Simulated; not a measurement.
# KSbO3: a trial structure relaxed, part 2 of 3

Aim: relax KSbO3 from this start, calcite type (R-3c, No. 167), and see where it ends.

DFT PBE, scalar-relativistic, plane waves, PAW. Earlier steps stand in the parts before.

## 3. Rough relaxation on the coarse mesh

Input file input.yaml:

```yaml
crystal:
  lattice:
    - [2.683024809, 1.5490450958, 6.2035699765]
    - [-2.683024809, 1.5490450958, 6.2035699765]
    - [0.0, -3.0980901914, 6.2035699765]
  atoms:
    - { symbol: K, position: [0.0, 0.0, 0.0] }
    - { symbol: K, position: [0.5, 0.5, 0.5] }
    - { symbol: Sb, position: [0.25, 0.25, 0.25] }
    - { symbol: Sb, position: [0.75, 0.75, 0.75] }
    - { symbol: O, position: [0.512, 0.988, 0.25] }
    - { symbol: O, position: [0.25, 0.512, 0.988] }
    - { symbol: O, position: [0.988, 0.25, 0.512] }
    - { symbol: O, position: [0.488, 0.012, 0.75] }
    - { symbol: O, position: [0.75, 0.488, 0.012] }
    - { symbol: O, position: [0.012, 0.75, 0.488] }
basis:
  ecutwfc: 420
kpoints:
  mp_grid: { grid: [6, 6, 6] }
hamiltonian:
  xc: pbe
scf:
  occupations: { method: gaussian, width: 0.1 }
  lower_state_search: "off"
output:
  forces: true
  stress: true
  eigenvalues: true
relax:
  adjacent_minimum: "off"
  f_tol: 0.04
  max_steps: 70
  cell: { stress_tol: 0.4 }
```

On the command line:

```bash
$ dft run input.yaml --threads 1 --pin off --max-ram 2560MiB --backend cpu --events-out ev --progress --plain --runs-dir out
```

Standard output:

```text
Warning: RAYON_NUM_THREADS=1 ignored (pool sized by the plan → 1); use --threads N
Engine: dft, x86_64-unknown-linux-gnu
Pseudopotentials: kind: paw
Pseudopotential: K, paw, valence charge 9, recommended cutoff 420 eV (normal), K.paw
Pseudopotential: Sb, paw, valence charge 15, recommended cutoff 420 eV (normal), Sb.paw
Pseudopotential: O, paw, valence charge 6, recommended cutoff 420 eV (normal), O.paw
Functional definition: PBE
  parameter kappa = 0.804
  parameter beta = 0.06672455060314922
  exchange = pbe_x(kappa = kappa, mu = beta*pi^2/3)
  correlation = pbe_c(beta = beta)
Crystal: 10 atoms, lattice volume = 154.697 Å³
Basis set: ecut = 420 eV, 3015 PW (Γ), exchange–correlation on 96×96×96 points (8 copies of the dense FFT grid, shifted against one another)
Bands: 52, of which v1, the nominal top of the filled ones, is band 42 counted from 1 (41 counted from 0)
Symmetry: 12 space group operations
Space group: R-3c (ITA 167), of the structure as read, at distance tolerance 5.4e-5 Å
k-points: 32 of 216
Non-local potential: K, projectors of the file, l = 0: 3, l = 1: 2, l = 2: 2
Non-local potential: Sb, projectors of the file, l = 0: 2, l = 1: 2, l = 2: 2, l = 3: 2
Non-local potential: O, projectors of the file, l = 0: 2, l = 1: 2, l = 2: 1
PAW form: soft (Blöchl's): semilocal exchange-correlation on the pseudo side does not see the compensation charge
PAW one-centre angular grid: K, 110 points (default); XC on 64 Gauss nodes
PAW one-centre angular grid: Sb, 590 points (default); XC on 64 Gauss nodes
PAW one-centre angular grid: O, 110 points (default); XC on 64 Gauss nodes
Initial density: superposition of atomic densities (neutral atoms: chi_scale 0, normalization atom), corrected by the library's trained network
Initial wavefunctions: pseudopotential atomic-orbital guess
Functional: x = pbe(κ = 0.804, μ = 0.2195149727645171), c = pbe(β = 0.06672455060314922)
SCF iter   1: F=—  HF=-19396.010052 eV  |F-HF|=—  |Δ(HF+E_count)|=         —  Δρ=1.15e-2  dr2=1.42e-1  ethr=1.77e-3  ⟨swp⟩=8.1  Hψ=7794  notcnv=0  defer=20
preconditioner: auto → Resta (q_TF=auto, 2.464 Å⁻¹)  ε∞=3.4  [insulator: Δε(μ)=3.148 eV  Ē_g=15.071 eV  σ=0.100 eV  W_gap=1.00  n_scr=34 (ndim 8)  ℏωp=23.1 eV  f_vac=0.107  D(μ)=0.00/eV (n_scr^D=0)  ε∞_Penn≈3.4]
SCF iter   2: F=—  HF=-19395.980106 eV  |F-HF|=—  |Δ(HF+E_count)|=   2.99e-2  Δρ=4.66e-3  dr2=2.30e-2  ethr=1.70e-4  ⟨swp⟩=2.0  Hψ=2847  notcnv=0  defer=174
SCF iter   3: F=—  HF=-19395.983540 eV  |F-HF|=—  |Δ(HF+E_count)|=   3.43e-3  Δρ=1.96e-3  dr2=6.41e-3  ethr=2.74e-5  ⟨swp⟩=2.0  Hψ=2826  notcnv=0  defer=174
SCF iter   4: F=—  HF=-19395.985578 eV  |F-HF|=—  |Δ(HF+E_count)|=   2.04e-3  Δρ=4.36e-4  dr2=3.93e-4  ethr=7.63e-6  ⟨swp⟩=2.2  Hψ=2247  notcnv=0  defer=174
SCF iter   5: F=—  HF=-19395.985861 eV  |F-HF|=—  |Δ(HF+E_count)|=   2.83e-4  Δρ=1.59e-4  dr2=4.69e-5  ethr=4.68e-7  ⟨swp⟩=2.8  Hψ=2715  notcnv=0  defer=174
SCF iter   6: F=—  HF=-19395.986044 eV  |F-HF|=—  |Δ(HF+E_count)|=   1.83e-4  Δρ=2.35e-5  dr2=9.35e-7  ethr=5.59e-8  ⟨swp⟩=2.0  Hψ=2439  notcnv=0  defer=174
SCF iter   7: F=-19395.986045 eV  HF=-19395.986045 eV  |F-HF|=5.59e-8  |Δ(HF+E_count)|=   1.36e-6  Δρ=5.96e-6  dr2=5.27e-8  ethr=1.19e-10  ⟨swp⟩=12.0  Hψ=9130  notcnv=0
SCF 1 converged in 7 iterations: F = -19395.986045 eV  dr2 = 5.27e-8
relax step   1: F+E_penalty+E_count = -19395.98604533 eV  Δ(F+E_penalty+E_count) = +0.000e0 eV  max|allowed force component| = 5.317e1 eV/Å  Δτ_max = 0.0000 Å  P = +163.495 GPa  Ω = 154.697 Å³  (7 SCF iters, dr2 threshold 1.00e-7 eV, accepted)
Crystal: 10 atoms, lattice volume = 165.679 Å³
Basis set: ecut = 420 eV, 3249 PW (Γ), exchange–correlation on 96×96×96 points (8 copies of the dense FFT grid, shifted against one another)
Initial density: handed on by an earlier stage of this run
Initial wavefunctions: those handed on with the density
SCF iter   1: F=—  HF=-19440.547934 eV  |F-HF|=—  |Δ(HF+E_count)|=         —  Δρ=7.76e-2  dr2=7.65e0  ethr=3.10e-3  ⟨swp⟩=8.3  Hψ=7450  notcnv=0  defer=15
preconditioner: auto → Resta (q_TF=auto, 2.436 Å⁻¹)  ε∞=2.8  [insulator: Δε(μ)=2.241 eV  Ē_g=19.687 eV  σ=0.100 eV  W_gap=1.00  n_scr=34 (ndim 8)  ℏωp=26.4 eV  f_vac=0.158  D(μ)=0.00/eV (n_scr^D=0)  ε∞_Penn≈2.8]
SCF iter   2: F=—  HF=-19438.488189 eV  |F-HF|=—  |Δ(HF+E_count)|=    2.06e0  Δρ=2.50e-2  dr2=5.45e-1  ethr=3.10e-3  ⟨swp⟩=3.0  Hψ=3136  notcnv=0  defer=192
SCF iter   3: F=—  HF=-19438.372710 eV  |F-HF|=—  |Δ(HF+E_count)|=   1.15e-1  Δρ=9.72e-3  dr2=8.94e-2  ethr=6.49e-4  ⟨swp⟩=2.0  Hψ=2176  notcnv=0  defer=192
SCF iter   4: F=—  HF=-19438.368897 eV  |F-HF|=—  |Δ(HF+E_count)|=   3.81e-3  Δρ=3.48e-3  dr2=1.36e-2  ethr=1.06e-4  ⟨swp⟩=2.0  Hψ=2432  notcnv=0  defer=192
SCF iter   5: F=—  HF=-19438.368852 eV  |F-HF|=—  |Δ(HF+E_count)|=   4.50e-5  Δρ=6.54e-4  dr2=8.19e-4  ethr=1.61e-5  ⟨swp⟩=2.0  Hψ=2430  notcnv=0  defer=192
SCF iter   6: F=—  HF=-19438.369263 eV  |F-HF|=—  |Δ(HF+E_count)|=   4.12e-4  Δρ=1.01e-4  dr2=2.40e-5  ethr=9.75e-7  ⟨swp⟩=2.9  Hψ=3343  notcnv=0  defer=192
SCF iter   7: F=-19438.369288 eV  HF=-19438.369287 eV  |F-HF|=7.96e-7  |Δ(HF+E_count)|=   2.37e-5  Δρ=1.77e-5  dr2=4.77e-7  ethr=1.19e-9  ⟨swp⟩=12.6  Hψ=10340  notcnv=0
SCF 2 converged in 7 iterations: F = -19438.369288 eV  dr2 = 4.77e-7
relax step   2: F+E_penalty+E_count = -19438.36928784 eV  Δ(F+E_penalty+E_count) = -4.238e1 eV  max|allowed force component| = 1.042e1 eV/Å  Δτ_max = 0.1957 Å  P = +42.620 GPa  Ω = 165.679 Å³  energy of the carried Pulay correction = -4.593e-2 eV  (7 SCF iters, dr2 threshold 1.00e-6 eV, accepted)
Crystal: 10 atoms, lattice volume = 182.935 Å³
Basis set: ecut = 420 eV, 3597 PW (Γ), exchange–correlation on 96×96×96 points (8 copies of the dense FFT grid, shifted against one another)
iter 1 solved again at ethr=1.07e-3 eV; its pass at ethr=3.10e-3 eV (dr2=9.02e-1 eV) is discarded
SCF iter   1: F=—  HF=-19442.765432 eV  |F-HF|=—  |Δ(HF+E_count)|=         —  Δρ=2.31e-2  dr2=9.11e-1  ethr=1.07e-3  ⟨swp⟩=2.0  Hψ=8800  notcnv=0
preconditioner: auto → Resta (q_TF=auto, 2.396 Å⁻¹)  ε∞=3.5  [insulator: Δε(μ)=2.380 eV  Ē_g=13.332 eV  σ=0.100 eV  W_gap=1.00  n_scr=46 (ndim 8)  ℏωp=21.3 eV  f_vac=0.160  D(μ)=0.00/eV (n_scr^D=0)  ε∞_Penn≈3.5]
SCF iter   2: F=—  HF=-19442.554636 eV  |F-HF|=—  |Δ(HF+E_count)|=   2.11e-1  Δρ=7.68e-3  dr2=6.29e-2  ethr=1.07e-3  ⟨swp⟩=3.0  Hψ=3035  notcnv=0
SCF iter   3: F=—  HF=-19442.545688 eV  |F-HF|=—  |Δ(HF+E_count)|=   8.95e-3  Δρ=3.17e-3  dr2=1.85e-2  ethr=7.49e-5  ⟨swp⟩=2.0  Hψ=2336  notcnv=0  defer=1
SCF iter   4: F=—  HF=-19442.545629 eV  |F-HF|=—  |Δ(HF+E_count)|=   5.88e-5  Δρ=8.92e-4  dr2=2.35e-3  ethr=2.21e-5  ⟨swp⟩=2.0  Hψ=2548  notcnv=0  defer=1
SCF iter   5: F=—  HF=-19442.545946 eV  |F-HF|=—  |Δ(HF+E_count)|=   3.17e-4  Δρ=1.72e-4  dr2=1.05e-4  ethr=2.80e-6  ⟨swp⟩=2.0  Hψ=2602  notcnv=0  defer=1
SCF iter   6: F=—  HF=-19442.546149 eV  |F-HF|=—  |Δ(HF+E_count)|=   2.03e-4  Δρ=3.67e-5  dr2=2.87e-6  ethr=1.26e-7  ⟨swp⟩=2.0  Hψ=2318  notcnv=0  defer=1
SCF iter   7: F=-19442.546154 eV  HF=-19442.546153 eV  |F-HF|=2.22e-7  |Δ(HF+E_count)|=   4.03e-6  Δρ=7.90e-6  dr2=1.16e-7  ethr=1.19e-9  ⟨swp⟩=10.7  Hψ=8197  notcnv=0
SCF 3 converged in 7 iterations: F = -19442.546154 eV  dr2 = 1.16e-7
relax step   3: F+E_penalty+E_count = -19442.54615359 eV  Δ(F+E_penalty+E_count) = -4.177e0 eV  max|allowed force component| = 5.177e0 eV/Å  Δτ_max = 0.0032 Å  P = +19.379 GPa  Ω = 182.935 Å³  energy of the carried Pulay correction = -1.121e-1 eV  (7 SCF iters, dr2 threshold 1.00e-6 eV, accepted)
[... from here on, the SCF cycles and remarks between the steps are left out ...]
relax step   4: F+E_penalty+E_count = -19444.21027243 eV  Δ(F+E_penalty+E_count) = -1.664e0 eV  max|allowed force component| = 1.353e0 eV/Å  Δτ_max = 0.0222 Å  P = +4.824 GPa  Ω = 194.943 Å³  energy of the carried Pulay correction = -1.543e-1 eV  (7 SCF iters, dr2 threshold 1.00e-6 eV, accepted)
relax step   5: F+E_penalty+E_count = -19444.37655261 eV  Δ(F+E_penalty+E_count) = -1.663e-1 eV  max|allowed force component| = 3.184e-1 eV/Å  Δτ_max = 0.0009 Å  P = +0.793 GPa  Ω = 197.035 Å³  energy of the carried Pulay correction = -1.614e-1 eV  (6 SCF iters, dr2 threshold 1.00e-6 eV, accepted)
relax step   6: F+E_penalty+E_count = -19444.38662571 eV  Δ(F+E_penalty+E_count) = -1.007e-2 eV  max|allowed force component| = 3.632e-2 eV/Å  Δτ_max = 0.0047 Å  P = +0.000 GPa  Ω = 196.743 Å³  energy of the carried Pulay correction = -1.604e-1 eV  (5 SCF iters, dr2 threshold 1.00e-6 eV, accepted)
relax step   7: F+E_penalty+E_count = -19444.95347098 eV  Δ(F+E_penalty+E_count) = -5.668e-1 eV  max|allowed force component| = 5.187e-2 eV/Å  Δτ_max = 0.0000 Å  P = +3.171 GPa  Ω = 196.743 Å³  stress off target by 4.22e0 GPa  SCF on the basis re-selected at this cell (its energy is not comparable with the rows above)  (7 SCF iters)
relax step   8: F+E_penalty+E_count = -19445.11537360 eV  Δ(F+E_penalty+E_count) = -1.619e-1 eV  max|allowed force component| = 3.501e-4 eV/Å  Δτ_max = 0.0422 Å  P = +1.050 GPa  Ω = 208.095 Å³  energy of the carried Pulay correction = -3.484e-2 eV  (7 SCF iters, dr2 threshold 1.00e-6 eV, accepted)
relax step   9: F+E_penalty+E_count = -19445.12489814 eV  Δ(F+E_penalty+E_count) = -9.525e-3 eV  max|allowed force component| = 3.158e-2 eV/Å  Δτ_max = 0.0263 Å  P = +0.237 GPa  Ω = 214.126 Å³  energy of the carried Pulay correction = -5.990e-2 eV  (6 SCF iters, dr2 threshold 1.00e-6 eV, accepted)
relax step  10: F+E_penalty+E_count = -19445.19942890 eV  Δ(F+E_penalty+E_count) = -7.453e-2 eV  max|allowed force component| = 3.074e-2 eV/Å  Δτ_max = 0.0000 Å  P = +0.356 GPa  Ω = 214.126 Å³  stress off target by 5.63e-1 GPa  SCF on the basis re-selected at this cell (its energy is not comparable with the rows above)  (6 SCF iters)
relax step  11: F+E_penalty+E_count = -19445.20092220 eV  Δ(F+E_penalty+E_count) = -1.493e-3 eV  max|allowed force component| = 9.026e-3 eV/Å  Δτ_max = 0.0091 Å  P = +0.055 GPa  Ω = 215.703 Å³  energy of the carried Pulay correction = -3.436e-3 eV  (6 SCF iters, dr2 threshold 7.93e-7 eV, accepted)
iter 1 solved again at ethr=6.16e-8 eV; its pass at ethr=3.10e-3 eV (dr2=5.18e-5 eV) is discarded
SCF iter   1: F=—  HF=-19445.204318 eV  |F-HF|=—  |Δ(HF+E_count)|=         —  Δρ=9.92e-5  dr2=1.84e-6  ethr=6.16e-8  ⟨swp⟩=3.2  Hψ=12492  notcnv=0
preconditioner: auto → Resta (q_TF=auto, 2.331 Å⁻¹)  ε∞=3.4  [insulator: Δε(μ)=1.934 eV  Ē_g=12.556 eV  σ=0.100 eV  W_gap=1.00  n_scr=52 (ndim 8)  ℏωp=19.6 eV  f_vac=0.170  D(μ)=0.00/eV (n_scr^D=0)  ε∞_Penn≈3.4]
SCF iter   2: F=—  HF=-19445.204748 eV  |F-HF|=—  |Δ(HF+E_count)|=   4.30e-4  Δρ=4.95e-5  dr2=6.26e-7  ethr=2.19e-9  ⟨swp⟩=2.2  Hψ=2473  notcnv=0
SCF iter   3: F=—  HF=-19445.204852 eV  |F-HF|=—  |Δ(HF+E_count)|=   1.04e-4  Δρ=2.04e-5  dr2=9.26e-8  ethr=7.45e-10  ⟨swp⟩=2.0  Hψ=2238  notcnv=0
SCF iter   4: F=-19445.204871 eV  HF=-19445.204871 eV  |F-HF|=9.26e-9  |Δ(HF+E_count)|=   1.87e-5  Δρ=1.09e-6  dr2=2.86e-9  ethr=7.62e-12  ⟨swp⟩=6.3  Hψ=7938  notcnv=0
SCF 12 converged in 4 iterations: F = -19445.204871 eV  dr2 = 2.86e-9
relax step  12: F+E_penalty+E_count = -19445.20487076 eV  Δ(F+E_penalty+E_count) = -3.949e-3 eV  max|allowed force component| = 8.640e-3 eV/Å  Δτ_max = 0.0000 Å  P = +0.058 GPa  Ω = 215.703 Å³  stress off target by 1.20e-1 GPa  SCF on the basis re-selected at this cell (its energy is not comparable with the rows above)  (4 SCF iters)
basis re-selected at this cell: Δ(F+E_penalty+E_count) = -3.949e-3 eV, ΔP = +0.003 GPa vs the last step (what re-selecting the basis moved, of the pressure what is left beyond the Pulay correction that the steps carried, after the strain that the cell walked since its last selection, with what the two solves' SCF thresholds leave and, on support functions, any second-order correction that the steps lacked; it is no measure of the basis error at this ecutwfc). This SCF's stress stands 1.20e-1 GPa from its target on what of the cell is left free (relax.cell.stress_tol is 4.00e-1 GPa) and its largest allowed force component is 8.64e-3 eV/Å (relax.f_tol is 4.00e-2 eV/Å): within both
SCF converged after 4 iterations
Free energy (F): -19445.204871 eV
Harris-Foulkes:  -19445.204871 eV  (|F-HF|=9.26e-9)
Internal energy: -19445.204871 eV  (E = F + TS)
E sigma→0 (E₀):  -19445.204871 eV
Fermi energy:    2.808932 eV
--- Per-component energies (eV) ---
  E_band       = -882.020784
  E_kinetic    = 1960.286978
  E_local      = -8013.888777  (includes V_loc(G=0)·N_el)
  E_nonlocal   = 1050.399807
  E_hartree    = 3238.828141
  E_xc         = -984.887075
  E_vxc        = -1080.050795  (∫ρ·V_xc dr)
  E_paw        = -11671.215416  (= ΣΔE_a)
  E_vpaw       = -1276.439705  (= ΣTr[D̂ρ^β])
  E_aug_tail   = 0.014145  (compensation charges beyond the density's cutoff)
  E_ewald      = -5024.742673
  E_smearing   = -0.000000  (= −TS)
  E_closure    = -0.000000  (closes the sum)
  Σ components = -19445.204871   (vs F -19445.204871, Δ=0.00e0)
--- Forces (eV/Å), atoms counted from 1 ---
  atom   1  K     -0.00000000    -0.00000000     0.00000000
  atom   2  K      0.00000000     0.00000000     0.00000000
  atom   3  Sb     0.00000000    -0.00000000    -0.00000000
  atom   4  Sb    -0.00000000     0.00000000     0.00000000
  atom   5  O      0.00864016     0.00000000     0.00000000
  atom   6  O     -0.00432008     0.00748260    -0.00000000
  atom   7  O     -0.00432008    -0.00748260     0.00000000
  atom   8  O     -0.00864016     0.00000000     0.00000000
  atom   9  O      0.00432008    -0.00748260     0.00000000
  atom  10  O      0.00432008     0.00748260    -0.00000000
  max |Σ_I F_I| component: 1.73e-18 eV/Å
--- Stress (GPa, compression-positive) ---
        0.120022      -0.000000      -0.000000
       -0.000000       0.120022      -0.000000
       -0.000000      -0.000000      -0.066450
  P = ⅓ Tr σ = 0.0579 GPa (0.579 kbar)
--- Band table (eV; the first three rows and the last of 32) ---
  k-point 0: bands = ["-26.3195", "-26.3188", "-26.0751", "-26.0751", "-26.0743", "-26.0743", "-26.0397", "-26.0397", "-26.0395", "-26.0395", "-24.6319", "-24.6250", "-14.9321", "-14.7929", "-13.8489", "-13.8489", "-13.8313", "-13.8313", "-8.1968", "-8.1968", "-8.1835", "-8.1709", "-8.0869", "-8.0869", "-4.3289", "-4.0887", "-0.8190", "-0.8190", "-0.7529", "-0.7173", "-0.7173", "0.6185", "1.2426", "1.2426", "1.3846", "1.3846", "1.5004", "1.5248", "1.5248", "1.7905", "1.8389", "1.8389", "3.7723", "5.4319", "5.4450", "6.3988", "9.7046", "9.7046", "10.4144", "10.4781", "10.7225", "10.7225"]
  k-point 1: bands = ["-26.3195", "-26.3188", "-26.0751", "-26.0751", "-26.0744", "-26.0744", "-26.0397", "-26.0397", "-26.0396", "-26.0395", "-24.6314", "-24.6254", "-14.9250", "-14.7976", "-13.8587", "-13.8520", "-13.8305", "-13.8261", "-8.1904", "-8.1880", "-8.1709", "-8.1694", "-8.1030", "-8.0925", "-4.3311", "-4.0970", "-0.8025", "-0.7883", "-0.7621", "-0.6980", "-0.6292", "0.4775", "1.2382", "1.3035", "1.3820", "1.4048", "1.4438", "1.4498", "1.5846", "1.7537", "1.7906", "1.8294", "3.9916", "5.3669", "5.4808", "6.3190", "9.5150", "9.7653", "9.9299", "10.4282", "10.5930", "11.0932"]
  k-point 2: bands = ["-26.3193", "-26.3189", "-26.0749", "-26.0749", "-26.0745", "-26.0745", "-26.0397", "-26.0397", "-26.0396", "-26.0396", "-24.6300", "-24.6265", "-14.9004", "-14.8189", "-13.8638", "-13.8516", "-13.8354", "-13.8285", "-8.1810", "-8.1650", "-8.1629", "-8.1475", "-8.1337", "-8.1092", "-4.3072", "-4.1424", "-0.8364", "-0.7936", "-0.6615", "-0.6529", "-0.3836", "0.2275", "1.2301", "1.2352", "1.3009", "1.3419", "1.4670", "1.5055", "1.6209", "1.6369", "1.7910", "1.8212", "4.4388", "5.1737", "5.6168", "6.1115", "9.2838", "9.4142", "9.8871", "10.0944", "10.8126", "11.1321"]
  k-point 31: bands = ["-26.3192", "-26.3192", "-26.0747", "-26.0747", "-26.0747", "-26.0747", "-26.0396", "-26.0396", "-26.0396", "-26.0396", "-24.6284", "-24.6284", "-14.8644", "-14.8644", "-13.8403", "-13.8403", "-13.8403", "-13.8403", "-8.1682", "-8.1682", "-8.1416", "-8.1416", "-8.1416", "-8.1416", "-4.2322", "-4.2322", "-0.7521", "-0.7521", "-0.7521", "-0.7521", "-0.1501", "-0.1501", "1.3420", "1.3420", "1.3420", "1.3420", "1.6151", "1.6151", "1.6151", "1.6151", "1.6222", "1.6222", "4.7524", "4.7524", "5.8695", "5.8695", "10.0264", "10.0264", "10.0264", "10.0264", "10.9379", "10.9379"]
--- Relaxed structure (9 steps of the walk, 9 accepted, 3 SCFs on fresh bases) ---
  F+E_penalty+E_count = -19445.20487076 eV   max|allowed force component| = 8.640e-3 eV/Å   (the final SCF, on the basis selected at the relaxed cell)
  cell:  # Å, volume = 215.7034 Å³
    - [3.2168264196185095, 1.8572355993353793, 6.017430589092787]
    - [-3.2168264196185095, 1.8572355993353793, 6.017430589092787]
    - [-7.112181950784281e-33, -3.7144711985737593, 6.017430589122725]
  atoms:
    - { symbol: K, position: [-5.99660821099921e-19, 6.30581954754368e-20, 5.366026256195824e-19] }
    - { symbol: K, position: [0.5, 0.5, 0.5000000000000001] }
    - { symbol: Sb, position: [0.25, 0.25, 0.25000000000000006] }
    - { symbol: Sb, position: [0.7499999999999999, 0.7499999999999999, 0.7499999999999999] }
    - { symbol: O, position: [0.5382703645494229, 0.961729635450577, 0.2499999999999999] }
    - { symbol: O, position: [0.2499999999999999, 0.5382703645494228, 0.961729635450577] }
    - { symbol: O, position: [0.9617296354505772, 0.2500000000000002, 0.5382703645494231] }
    - { symbol: O, position: [0.461729635450577, 0.0382703645494229, 0.75] }
    - { symbol: O, position: [0.75, 0.461729635450577, 0.038270364549422675] }
    - { symbol: O, position: [0.03827036454942295, 0.75, 0.46172963545057705] }
```

Wall time 4.1 min (1 thread of Intel Xeon at 2.70GHz, shared host); peak memory 0.66 GiB.

The steps of the relaxation:

| step | E - E(step 1) (eV/cell) | largest force component (eV/Å) | pressure (GPa) | volume (Å³) |
| --- | --- | --- | --- | --- |
| 1 | 0.0000 | 53.1687 | 163.49 | 154.70 |
| 2 | -42.3832 | 10.4217 | 42.62 | 165.68 |
| 3 | -46.5601 | 5.1772 | 19.38 | 182.94 |
| 4 | -48.2242 | 1.3534 | 4.82 | 194.94 |
| 5 | -48.3905 | 0.3184 | 0.79 | 197.04 |
| 6 | -48.4006 | 0.0363 | 0.00 | 196.74 |
| 7 | -48.9674 | 0.0519 | 3.17 | 196.74 |
| 8 | -49.1293 | 0.0003 | 1.05 | 208.09 |
| 9 | -49.1389 | 0.0316 | 0.24 | 214.13 |
| 10 | -49.2134 | 0.0307 | 0.36 | 214.13 |
| 11 | -49.2149 | 0.0090 | 0.05 | 215.70 |
| 12 | -49.2188 | 0.0086 | 0.06 | 215.70 |

Step 1 is the start. Steps 7, 10, 12 each repeat the geometry before them on a plane-wave basis chosen anew, so the energy can jump there without any move.

Lengths and angles in the start's conventional setting:

|  | before | after | change |
| --- | --- | --- | --- |
| a (Å) | 5.366 | 6.434 | +19.9 % |
| b (Å) | 5.366 | 6.434 | +19.9 % |
| c (Å) | 18.611 | 18.052 | -3.0 % |
| volume (Å³/atom) | 15.47 | 21.57 | +39.4 % |
| shortest distance (Å) | 1.406 | 1.855 | +31.9 % |
| space group (0.01 Å) | R-3c | R-3c | same |

Forces and stress were held to the start's 12 operations: a distortion of lower symmetry was not tested.

(Continued in part 3 of 3.)
